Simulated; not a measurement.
# PaTe (CuPt type): which electronic and magnetic state is lowest

Aim: start PaTe (CuPt type) from several magnetic orders or shell fillings at one geometry and see which ends lowest. The cell was built by placing the elements on the sites of a structure type; the runs don't test whether it is the stable form.

Method: DFT PBE, scalar-relativistic, plane waves, PAW.

5 further runs of the same task are left out: 3 that didn't finish, 2 set aside as unsound or not needed.

### 1 Starting point

The structure is trigonal, space group R-3m (No. 166). The conventional cell has a = 4.029 Å, b = 4.029 Å, c = 12.162 Å, α = 90.00°, β = 90.00°, γ = 120.00°. Pa (site symmetry -3m) has 6 Te at 3.09 Å as nearest neighbours. Te (site symmetry -3m) is surrounded by 6 Pa at 3.09 Å.

As a file:

```
CELL_PARAMETERS angstrom
2.01433 1.16297 4.05404
-2.01433 1.16297 4.05404
0.00000 -2.32595 4.05404
ATOMIC_POSITIONS crystal
Pa 0.50000 0.50000 0.50000
Te 0.00000 0.00000 0.00000
```

An earlier run at PBE left this cell at 28.491 Å³/atom and 0.00 GPa (10×10×10 mesh), no gap, moments in the atoms' spheres Pa 0.31 μB.

### 2 No spin polarisation

File input.yaml:

```yaml
crystal:
  lattice:
    - [2.0143287576, 1.1629732504, 4.0540353487]
    - [-2.0143287576, 1.1629732504, 4.0540353487]
    - [0.0, -2.3259465009, 4.0540353487]
  atoms:
    - { symbol: Pa, position: [0.5, 0.5, 0.5] }
    - { symbol: Te, position: [0.0, 0.0, 0.0] }
basis:
  ecutwfc: 420
  ecutrho_ratio: 4
kpoints:
  mp_grid: { grid: [10, 10, 10] }
hamiltonian:
  xc: pbe
scf:
  occupations: { method: gaussian, width: 0.05 }
output:
  forces: true
  stress: true
  eigenvalues: true
```

On the command line:

```sh
dft run input.yaml --threads 2 --pin off --max-ram 3072MiB --backend cpu --events-out ev --progress --plain --runs-dir out
```

The log of the run (excerpt; [...] marks lines left out):

```text
Warning: RAYON_NUM_THREADS=2 ignored (pool sized by the plan → 2); use --threads N
band count auto-derived: 24 (N_el = 29.0; filled up to band 15; 19 by the electrons, moments and atoms)
[...]
Pseudopotentials: kind: paw
Pseudopotential: Pa, paw, valence charge 13, recommended cutoff 420 eV (normal), Pa.paw
Pseudopotential: Te, paw, valence charge 16, recommended cutoff 420 eV (normal), Te.paw
Functional definition: PBE
[...]
Crystal: 2 atoms, lattice volume = 56.982 Å³
Basis set: ecut = 420 eV, 1129 PW (Γ), exchange–correlation on 64×64×64 points (8 copies of the dense FFT grid, shifted against one another)
Bands: 24, of which v1, the nominal top of the filled ones, is band 15 counted from 1 (14 counted from 0)
[...]
SCF iter   7: F=-20628.968252 eV  HF=-20628.968252 eV  |F-HF|=2.80e-8  |Δ(HF+E_count)|=   2.82e-8  Δρ=1.05e-5  dr2=6.77e-8  ethr=3.45e-10  ⟨swp⟩=9.2  Hψ=12710  notcnv=0
[...]
SCF converged after 7 iterations
Free energy (F): -20628.968252 eV
[...]
E sigma→0 (E₀):  -20628.964935 eV
Entropy (-TS):   -0.006633 eV (-3.317 meV/atom)
Fermi energy:    15.151342 eV
[...]
--- Forces (eV/Å), atoms counted from 1 ---
  atom   1  Pa     0.00000000    -0.00000000     0.00000000
  atom   2  Te    -0.00000000    -0.00000000    -0.00000000
[...]
--- Stress (GPa, compression-positive) ---
       -0.118821       0.000000      -0.000000
        0.000000      -0.118821       0.000000
       -0.000000       0.000000      -0.199446
  P = ⅓ Tr σ = -0.1457 GPa (-1.457 kbar)
--- Band table (eV; the first three rows and the last of 116) ---
[... band rows left out ...]
[...]
```

It took 2.6 s on 2 threads of Intel Xeon Platinum 8488C (Sapphire Rapids), shared host; peak memory 0.51 GiB.

In short: volume 28.491 Å³/atom, pressure -0.15 GPa, a metal on this mesh.

### 3 Antiferromagnetic, doubled cell, propagation vector (0, 0, 1/2)

File input.yaml:

```yaml
crystal:
  lattice:
    - [2.0143287576, 1.1629732504, 4.0540353487]
    - [-2.0143287576, 1.1629732504, 4.0540353487]
    - [0.0, -4.6518930018, 8.1080706973]
  atoms:
    - { symbol: Pa, position: [0.5, 0.5, 0.25], spin: 2.0 }
    - { symbol: Te, position: [0.0, 0.0, 0.0] }
    - { symbol: Pa, position: [0.5, 0.5, 0.75], spin: -2.0 }
    - { symbol: Te, position: [0.0, 0.0, 0.5] }
basis:
  ecutwfc: 420
  ecutrho_ratio: 4
kpoints:
  mp_grid: { grid: [10, 10, 5] }
hamiltonian:
  xc: pbe
scf:
  occupations: { method: gaussian, width: 0.05 }
output:
  forces: true
  stress: true
  eigenvalues: true
  populations: true
  write_density: true
  write_potential: true
  elf: true
  volumetric_format: npy
magnetization:
  spin_polarized: true
```

On the command line:

```sh
dft run input.yaml --threads 2 --pin off --max-ram 3072MiB --backend cpu --events-out ev --progress --plain --runs-dir out
```

The log of the run:

```text
Warning: RAYON_NUM_THREADS=2 ignored (pool sized by the plan → 2); use --threads N
Pa: projections on atomic orbitals take those of the free atom [Xe 4f14 5d10] 5f2 6s2 6p6 6d1 7s2, of charge +0.00 (hamiltonian.pseudopotentials.projection_atoms); the dataset's partial waves leave at most 6.5e-5 of an orbital's norm unspanned inside its sphere
band count auto-derived: 47 (N_el = 58.0; filled up to band 29; 38 by the electrons, moments and atoms)
Engine: dft, x86_64-unknown-linux-gnu
[... 4 set-up lines as earlier in the session ...]
  parameter kappa = 0.804
  parameter beta = 0.06672455060314922
  exchange = pbe_x(kappa = kappa, mu = beta*pi^2/3)
  correlation = pbe_c(beta = beta)
Crystal: 4 atoms, lattice volume = 113.964 Å³
Basis set: ecut = 420 eV, 2255 PW (Γ), exchange–correlation on 64×64×128 points (8 copies of the dense FFT grid, shifted against one another)
Bands: 47, of which v1, the nominal top of the filled ones, is band 29 counted from 1 (28 counted from 0)
Symmetry: 4 space group operations
Space group: C2/m (ITA 12), of the structure as read, at distance tolerance 4.8e-5 Å
Magnetic group: BNS 12.63 (UNI 70), of the structure as read, at distance tolerance 4.8e-5 Å
k-points: 141 of 500
Non-local potential: Pa, projectors of the file, l = 0: 3, l = 1: 2, l = 2: 2, l = 3: 3
Non-local potential: Te, projectors of the file, l = 0: 2, l = 1: 2, l = 2: 2, l = 3: 2
PAW form: soft (Blöchl's): semilocal exchange-correlation on the pseudo side does not see the compensation charge
PAW one-centre angular grid: Pa, 590 points (default); XC on 64 Gauss nodes
PAW one-centre angular grid: Te, 590 points (default); XC on 64 Gauss nodes
Initial density: superposition of atomic densities (chi_scale 0.1, normalization cell)
Starting moments: Σ|m| = 4 μB on 2 of 4 sites
Starting magnetic order: antiferromagnet; a translation exchanges its spin sublattices: spin-degenerate at every k-point
Initial wavefunctions: pseudopotential atomic-orbital guess
Functional: x = pbe(κ = 0.804, μ = 0.2195149727645171), c = pbe(β = 0.06672455060314922)
iter 1 solved again at ethr=9.69e-4 eV; its pass at ethr=3.10e-3 eV (dr2=5.62e-1 eV) is discarded
SCF iter   1: F=—  HF=-41257.921786 eV  |F-HF|=—  |Δ(HF+E_count)|=         —  Δρ=2.92e-2 (↑2.92e-2 ↓2.92e-2)  dr2=5.69e-1  dr2_m=7.84e-1  M=0.000 μB ∫|m|=1.646 μB  β_m=0.30  ethr=9.69e-4  ⟨swp⟩=1.2  Hψ=35023  notcnv=0
Mixer restart at iter 1: flushing history
preconditioner: auto → Kerker (q_TF=auto, 2.438 Å⁻¹)  [metal: Δε(μ)=0.001 eV  Ē_g=11.123 eV  σ=0.050 eV  W_gap=0.01  n_scr=28 (ndim 8)  ℏωp=20.3 eV  f_vac=0.000  D(μ)=10.38/eV (n_scr^D=122)]
spin=Collinear: Kerker preconditioning applied to the charge; magnetization (m = ρ↑ − ρ↓) channel mixes plain (no charge-response kernel on spin).
SCF iter   2: F=—  HF=-41257.831944 eV  |F-HF|=—  |Δ(HF+E_count)|=   8.98e-2  Δρ=2.15e-2 (↑2.15e-2 ↓2.15e-2)  dr2=3.08e-1  dr2_m=4.26e-1  M=0.000 μB ∫|m|=1.516 μB  β_m=0.65  ethr=9.69e-4  ⟨swp⟩=2.0  Hψ=9048  notcnv=0
SCF iter   3: F=—  HF=-41257.819579 eV  |F-HF|=—  |Δ(HF+E_count)|=   1.24e-2  Δρ=3.26e-3 (↑3.26e-3 ↓3.26e-3)  dr2=3.23e-2  dr2_m=4.81e-3  M=0.000 μB ∫|m|=0.995 μB  β_m=0.82  ethr=5.30e-4  ⟨swp⟩=3.3  Hψ=13196  notcnv=0  defer=5
SCF iter   4: F=—  HF=-41257.894913 eV  |F-HF|=—  |Δ(HF+E_count)|=   7.53e-2  Δρ=2.23e-3 (↑2.23e-3 ↓2.23e-3)  dr2=1.84e-2  dr2_m=1.87e-3  M=0.000 μB ∫|m|=0.842 μB  β_m=0.91  ethr=5.57e-5  ⟨swp⟩=2.1  Hψ=13312  notcnv=0  defer=748
SCF iter   5: F=—  HF=-41257.931237 eV  |F-HF|=—  |Δ(HF+E_count)|=   3.63e-2  Δρ=9.80e-4 (↑9.80e-4 ↓9.80e-4)  dr2=2.60e-3  dr2_m=5.81e-4  M=0.000 μB ∫|m|=0.710 μB  β_m=0.96  ethr=3.18e-5  ⟨swp⟩=2.2  Hψ=12570  notcnv=0  defer=941
SCF iter   6: F=—  HF=-41257.935230 eV  |F-HF|=—  |Δ(HF+E_count)|=   3.99e-3  Δρ=7.14e-4 (↑7.14e-4 ↓7.14e-4)  dr2=7.05e-5  dr2_m=5.16e-4  M=0.000 μB ∫|m|=0.588 μB  β_m=0.98  ethr=4.48e-6  ⟨swp⟩=2.1  Hψ=12503  notcnv=0  defer=982
SCF iter   7: F=—  HF=-41257.935546 eV  |F-HF|=—  |Δ(HF+E_count)|=   3.17e-4  Δρ=5.94e-4 (↑5.94e-4 ↓5.94e-4)  dr2=2.34e-5  dr2_m=3.64e-4  M=0.000 μB ∫|m|=0.515 μB  β_m=0.99  ethr=1.22e-7  ⟨swp⟩=2.2  Hψ=11336  notcnv=0  defer=966
SCF iter   8: F=—  HF=-41257.936221 eV  |F-HF|=—  |Δ(HF+E_count)|=   6.75e-4  Δρ=3.56e-4 (↑3.56e-4 ↓3.56e-4)  dr2=2.97e-5  dr2_m=1.27e-4  M=0.000 μB ∫|m|=0.275 μB  β_m=0.76  ethr=4.03e-8  ⟨swp⟩=3.0  Hψ=15054  notcnv=0  defer=967
[... 1 line left out ...]
SCF iter  10: F=—  HF=-41257.936471 eV  |F-HF|=—  |Δ(HF+E_count)|=   3.10e-5  Δρ=1.08e-4 (↑1.08e-4 ↓1.08e-4)  dr2=5.04e-6  dr2_m=1.11e-5  M=0.000 μB ∫|m|=0.078 μB  β_m=0.97  ethr=4.03e-8  ⟨swp⟩=2.0  Hψ=10894  notcnv=0  defer=967
SCF iter  11: F=—  HF=-41257.936501 eV  |F-HF|=—  |Δ(HF+E_count)|=   3.00e-5  Δρ=2.63e-5 (↑2.63e-5 ↓2.63e-5)  dr2=1.43e-6  dr2_m=2.63e-7  M=0.000 μB ∫|m|=0.010 μB  β_m=0.98  ethr=8.70e-9  ⟨swp⟩=3.0  Hψ=15015  notcnv=0  defer=967
SCF iter  12: F=—  HF=-41257.936503 eV  |F-HF|=—  |Δ(HF+E_count)|=   1.53e-6  Δρ=5.90e-6 (↑5.90e-6 ↓5.90e-6)  dr2=4.65e-8  dr2_m=1.94e-8  M=0.000 μB ∫|m|=0.001 μB  β_m=0.99  ethr=2.46e-9  ⟨swp⟩=2.0  Hψ=10851  notcnv=0  defer=965
SCF iter  13: F=—  HF=-41257.936503 eV  |F-HF|=—  |Δ(HF+E_count)|=   3.68e-8  Δρ=4.03e-6 (↑4.03e-6 ↓4.03e-6)  dr2=1.33e-8  dr2_m=7.71e-9  M=0.000 μB ∫|m|=0.003 μB  β_m=1.00  ethr=8.02e-11  ⟨swp⟩=2.1  Hψ=10856  notcnv=0  defer=965
iter 14 did not close the SCF: its close was put off for a magnetic moment that had not settled (scf_convergence_deferred on its scf_iter line)
SCF iter  14: F=-41257.936503 eV  HF=-41257.936503 eV  |F-HF|=1.63e-8  |Δ(HF+E_count)|=   8.14e-8  Δρ=1.90e-6 (↑1.90e-6 ↓1.90e-6)  dr2=2.09e-8  dr2_m=4.01e-10  M=0.000 μB ∫|m|=0.000 μB  β_m=1.00  ethr=2.29e-11  ⟨swp⟩=12.5  Hψ=46468  notcnv=0
SCF iter  15: F=-41257.936503 eV  HF=-41257.936503 eV  |F-HF|=1.03e-9  |Δ(HF+E_count)|=  3.20e-10  Δρ=6.84e-7 (↑6.84e-7 ↓6.84e-7)  dr2=1.27e-9  dr2_m=3.58e-11  M=0.000 μB ∫|m|=0.000 μB  ethr=2.29e-11  ⟨swp⟩=6.0  Hψ=34096  notcnv=0
SCF 1 converged in 15 iterations: F = -41257.936503 eV  dr2 = 1.27e-9
Initial density: read from a saved state, or passed on in memory by an earlier SCF of this step, an earlier step, the calling program or the single point that the run made first
Starting moments: Σ|m| = 4 μB on 2 of 4 sites; this step starts from the density that it was given
Initial wavefunctions: those read from a saved state, or passed on in memory by an earlier step or the calling program
the translation (0, 0, 0.5) carries every atom to within crystal.symmetry.tolerance of an atom of its element with the starting moment reversed, but both spin channels are solved: the run starts from a saved state that isn't shown to keep it, or this solve from the single point that its walk made first
iter 1 solved again at ethr=2.20e-12 eV; its pass at ethr=1.72e-6 eV (dr2=1.27e-9 eV) is discarded
SCF iter   1: F=—  HF=-41257.936503 eV  |F-HF|=—  |Δ(HF+E_count)|=         —  Δρ=6.84e-7 (↑6.84e-7 ↓6.84e-7)  dr2=1.27e-9  dr2_m=3.58e-11  M=0.000 μB ∫|m|=0.000 μB  ethr=2.20e-12  ⟨swp⟩=1.0  Hψ=61651  notcnv=0
preconditioner: auto → Kerker (q_TF=auto, 2.438 Å⁻¹)  [metal: Δε(μ)=0.003 eV  Ē_g=10.925 eV  σ=0.050 eV  W_gap=0.04  n_scr=28 (ndim 8)  ℏωp=20.3 eV  f_vac=0.000  D(μ)=10.61/eV (n_scr^D=122)]
spin=Collinear: Kerker preconditioning applied to the charge; magnetization (m = ρ↑ − ρ↓) channel mixes plain (no charge-response kernel on spin).
SCF iter   2: F=-41257.936503 eV  HF=-41257.936503 eV  |F-HF|=5.04e-9  |Δ(HF+E_count)|=   1.33e-9  Δρ=1.06e-6 (↑1.06e-6 ↓1.06e-6)  dr2=5.44e-9  dr2_m=2.17e-11  M=0.000 μB ∫|m|=0.000 μB  ethr=2.20e-12  ⟨swp⟩=1.0  Hψ=45204  notcnv=0
SCF 2 converged in 2 iterations: F = -41257.936503 eV  dr2 = 5.44e-9
WARN: the starting moments were not kept: the SCF closed with an absolute magnetisation of 1.7e-4 μB, where they sum to 4 μB in size (2 sites). That is at most 0.1 of that sum. Measured as dr2_m measures the in/out step, that magnetisation stands 4.3e-9 eV from none, at or under the dr2_threshold of 1.0e-7 eV: it is no larger than a step whose dr2_m would equal this threshold. The system may hold no moment; this SCF shows only that its start led to no more than that. To try another start: raise the starting moments (crystal.atoms[].spin, magnetization.per_species, magnetization.initial_magnetization, or on a non-collinear deck that types none of these the spinor_matrix: blocks that start its atoms; where the total moment is fixed, keep their sum and leave initial_magnetization as it is; typed ones take the place of any that the run laid by itself, positive ones on a crystal's lanthanoids without a Hubbard term where scf.initial_density.shell_occupations: [] is typed) or, if the notice of its spin-set hold's release reads "site moments contracting" or "site moments show no strong build", lengthen the hold (scf.mixing.spin_hold: { on: { confirm: 4 } }). Each may lead to a state that holds a moment. A second SCF, from the converged charge density, with the starting moments and any scf.initial_density.shell_occupations laid on it anew, would have followed, and was not run: the deck does not ask for one (magnetization.retry_lost_moments is false, the default). To let it run, set magnetization.retry_lost_moments: true and run the deck again, where that key's refused combinations let it; where memory then withholds it, that run's warning says so.
SCF converged after 15 iterations
Magnetization: 0.0000 μB (29.0000 up, 29.0000 down)
Absolute magnetization: 0.0002 μB (∫|ρ↑−ρ↓|, with the PAW one-centre terms)
Spin contamination: 0.0000 ħ² per cell (⟨S²⟩ above its minimum at these occupations)
Per-site moments (μB) at R_I (Å): [(-6.365797879209036e-5, 1.27266965035204), (7.980403871221732e-22, 1.27266965035204), (6.365797879209036e-5, 1.2726696503520398), (-1.3491942191042804e-21, 1.2726696503520398)]
Free energy (F): -41257.936503 eV
Harris-Foulkes:  -41257.936503 eV  (|F-HF|=1.03e-9)
Internal energy: -41257.923236 eV  (E = F + TS)
E sigma→0 (E₀):  -41257.929869 eV
Entropy (-TS):   -0.013267 eV (-3.317 meV/atom)
Fermi energy:    15.151266 eV
--- Per-component energies (eV) ---
  E_band       = -375.287616
  E_kinetic    = 856.886887
  E_local      = -3006.942214  (includes V_loc(G=0)·N_el)
  E_nonlocal   = -226.420954
  E_hartree    = 1768.818238
  E_xc         = -715.626552
  E_vxc        = -561.325681  (∫ρ·V_xc dr)
  E_paw        = -34255.482374  (= ΣΔE_a)
  E_vpaw       = -975.121728  (= ΣTr[D̂ρ^β])
  E_aug_tail   = -0.000328  (compensation charges beyond the density's cutoff)
  E_ewald      = -5679.155939
  E_smearing   = -0.013267  (= −TS)
  E_closure    = 0.000000  (closes the sum)
  Σ components = -41257.936503   (vs F -41257.936503, Δ=0.00e0)
--- Forces (eV/Å), atoms counted from 1 ---
  atom   1  Pa    -0.00000000     0.00000000     0.00000000
  atom   2  Te    -0.00000000    -0.00000000    -0.00000000
  atom   3  Pa    -0.00000000     0.00000000     0.00000000
  atom   4  Te    -0.00000000     0.00000000     0.00000000
  max |Σ_I F_I| component: 7.56e-29 eV/Å
--- Stress (GPa, compression-positive) ---
       -0.118408       0.000000      -0.000000
        0.000000      -0.118305       0.000096
       -0.000000       0.000097      -0.199541
  P = ⅓ Tr σ = -0.1454 GPa (-1.454 kbar)
--- Band table (eV; the first three rows and the last of 282) ---
  k-point 0 ↑: bands = ["-27.2739", "-27.2452", "-22.5077", "-22.5055", "-22.5051", "-22.5051", "-22.4713", "-22.4703", "-22.4684", "-22.4684", "-22.4678", "-22.4652", "-4.4521", "-3.9878", "-3.9002", "-3.7458", "-3.6421", "-3.6421", "2.0178", "3.8791", "8.8097", "10.0118", "11.1762", "11.9873", "12.7691", "12.7691", "13.3881", "14.9045", "15.0588", "15.2588", "15.2588", "15.2763", "15.3633", "15.6009", "15.7052", "15.8450", "15.8640", "15.8640", "15.9426", "15.9660", "16.0525", "16.0525", "16.1003", "16.8690", "17.2400", "17.2400", "17.3756"]
  k-point 1 ↑: bands = ["-27.2711", "-27.2479", "-22.5075", "-22.5055", "-22.5054", "-22.5052", "-22.4712", "-22.4703", "-22.4684", "-22.4681", "-22.4679", "-22.4655", "-4.3875", "-3.9850", "-3.9063", "-3.7361", "-3.7272", "-3.6522", "2.1811", "3.6675", "9.1374", "10.1455", "11.2877", "11.6918", "12.2400", "12.5500", "13.5932", "14.7092", "14.7463", "15.1496", "15.2847", "15.3603", "15.5288", "15.7116", "15.7422", "15.8243", "15.8454", "15.8745", "15.9244", "15.9356", "16.0012", "16.0763", "16.2648", "16.8652", "17.3759", "17.7741", "17.9482"]
  k-point 2 ↑: bands = ["-27.2640", "-27.2551", "-22.5068", "-22.5060", "-22.5054", "-22.5052", "-22.4708", "-22.4704", "-22.4683", "-22.4682", "-22.4673", "-22.4663", "-4.2123", "-4.0139", "-3.9197", "-3.8976", "-3.7105", "-3.6784", "2.6114", "3.1684", "9.9878", "10.5283", "11.0864", "11.1304", "11.6064", "12.0744", "14.0993", "14.4889", "14.5140", "14.7378", "15.3247", "15.3492", "15.7330", "15.7356", "15.7919", "15.7951", "15.8078", "15.8352", "15.8956", "15.9175", "16.0947", "16.1026", "16.7761", "16.8919", "17.1822", "17.5888", "18.4960"]
  k-point 140 ↓: bands = ["-27.2604", "-27.2542", "-22.5053", "-22.5048", "-22.5035", "-22.5015", "-22.4706", "-22.4705", "-22.4681", "-22.4677", "-22.4671", "-22.4661", "-4.3599", "-4.2287", "-4.0550", "-3.8651", "-3.7581", "-3.6993", "3.0830", "3.3763", "9.7623", "10.7025", "11.2097", "11.3969", "12.0049", "12.2398", "13.7792", "14.4420", "15.2440", "15.2754", "15.4225", "15.4491", "15.4632", "15.5086", "15.5848", "15.5965", "15.6856", "15.7714", "16.0221", "16.1234", "16.2944", "16.4045", "17.0346", "17.0970", "17.6017", "17.7388", "19.1648"]
--- Löwdin populations: 4 sites ---
  site symbol       q [e]    m [muB]
     0     Pa     13.5127    -0.0001
     1     Te     15.4075     0.0000
     2     Pa     13.5127     0.0001
     3     Te     15.4075     0.0000
  spilling = 0.002751 (of n_electrons = 58.000000)
```

Wall time 1.8 min (2 threads of Intel Xeon Platinum 8488C (Sapphire Rapids), shared host); peak memory 1.6 GiB.

In short: volume 28.491 Å³/atom, pressure -0.15 GPa, no gap, no moment left.

Density in a lattice plane of the grid's cell (edges 4.67 and 9.35 Å, at 0.000 of the third edge), which holds Te.

Values in e/Å³, 12 rows by 6 columns:
```
 1.46  2.56  0.36  0.12  0.12  0.26
 0.20  0.36  0.26  0.11  0.11  0.12
 0.11  0.12  0.11  0.10  0.11  0.12
 0.20  0.12  0.11  0.11  0.26  0.36
 1.63  0.27  0.12  0.12  0.35  2.57
16.94  1.44  0.20  0.11  0.20  1.44
 1.63  2.57  0.35  0.12  0.12  0.27
 0.20  0.36  0.26  0.11  0.11  0.12
 0.11  0.12  0.11  0.10  0.11  0.12
 0.20  0.12  0.11  0.11  0.26  0.36
 1.46  0.26  0.12  0.12  0.36  2.56
17.59  1.35  0.19  0.11  0.19  1.35
```
Columns run along the first of these edges and rows up along the second, over one cell in 6 and 12 even steps from the bottom left corner. Atoms in the plane (fractional): Te at (0.00, 0.00), Te at (0.00, 0.50).

ELF in the same plane.

Values, 12 rows by 6 columns:
```
0.40 0.31 0.62 0.20 0.23 0.58
0.47 0.61 0.63 0.21 0.15 0.23
0.21 0.21 0.22 0.19 0.22 0.20
0.48 0.23 0.15 0.21 0.63 0.60
0.39 0.57 0.23 0.20 0.62 0.31
0.27 0.41 0.48 0.21 0.48 0.41
0.39 0.31 0.62 0.20 0.23 0.57
0.48 0.60 0.63 0.21 0.15 0.23
0.21 0.20 0.22 0.19 0.22 0.21
0.47 0.23 0.15 0.21 0.63 0.61
0.40 0.58 0.23 0.20 0.62 0.31
0.41 0.41 0.48 0.21 0.48 0.41
```
Columns run along the first of these edges and rows up along the second, over one cell in 6 and 12 even steps from the bottom left corner. Atoms in the plane (fractional): Te at (0.00, 0.00), Te at (0.00, 0.50).

Both are smooth fields of the valence electrons: close to the nuclei they are not physical.

The highest ELF values outside the cores: 0.64 beside Te, off the lines to its neighbours, 1.3 Å from Te.

ELF in the plane through atom 1 (Pa) and two of its nearest Te neighbours, 7.2 Å on a side, that atom in the middle and its first bond to the right.

Ten even steps from ' ' (0.01) to '@' (0.74):
```
**@@@@####@@%%==::**%%**==::::==**##**::--%%@@%%##
%%@@::  ..**@@**--**##++..    ..++##**--**@@##..  
%%@@==  ..##@@++--**##++::    ..++##**--**@@##..  
++%%@@%%@@@@##--::++####++====++##%%**::--##@@@@%%
..==**####++--::::==**########%%%%##--....::++####
--------::::::::::::----==++++++==--::::--------::
%%%%######++==--::::--==++==--::....--**%%%%######
****++**##%%**--::++%%@@@@@@%%++::::**%%##********
==..  ::++####----%%@@++--++@@@@==--####++::    --
..  ..  ==####--++@@%%..  ..##@@++--####==  ..  ..
--..  ::++####--==%%@@++::++@@%%----####++::  ..==
********##%%**::..++%%@@@@@@@@++::--**####********
####%%%%%%**--......--==++==--::::--==++**####%%%%
----------::::--==++++++==----::::::::::::--------
####++--....--##%%%%########**==::::--++######==::
%%@@@@##--::++%%##++====++####++::--##@@@@%%@@@@++
  ::##@@**--**##++..    ::++##**--++@@##..  ==@@%%
  ..##@@++--**##++....  ..++##**--**@@**    ::@@%%
**##@@%%--::**##**==::::==**%%**::==%%@@##**@@@@**
```
Atoms in the plane (Å from the middle): Pa (-2.6, 3.1), Pa (3.5, 3.1), Pa (0.0, 0.0), Pa (-3.5, -3.1), Te (0.5, 3.1), Te (-3.1, 0.0), Pa (2.6, -3.1), Te (3.1, 0.0), Te (-0.5, -3.1).

(Continued in part 2 of 2.)
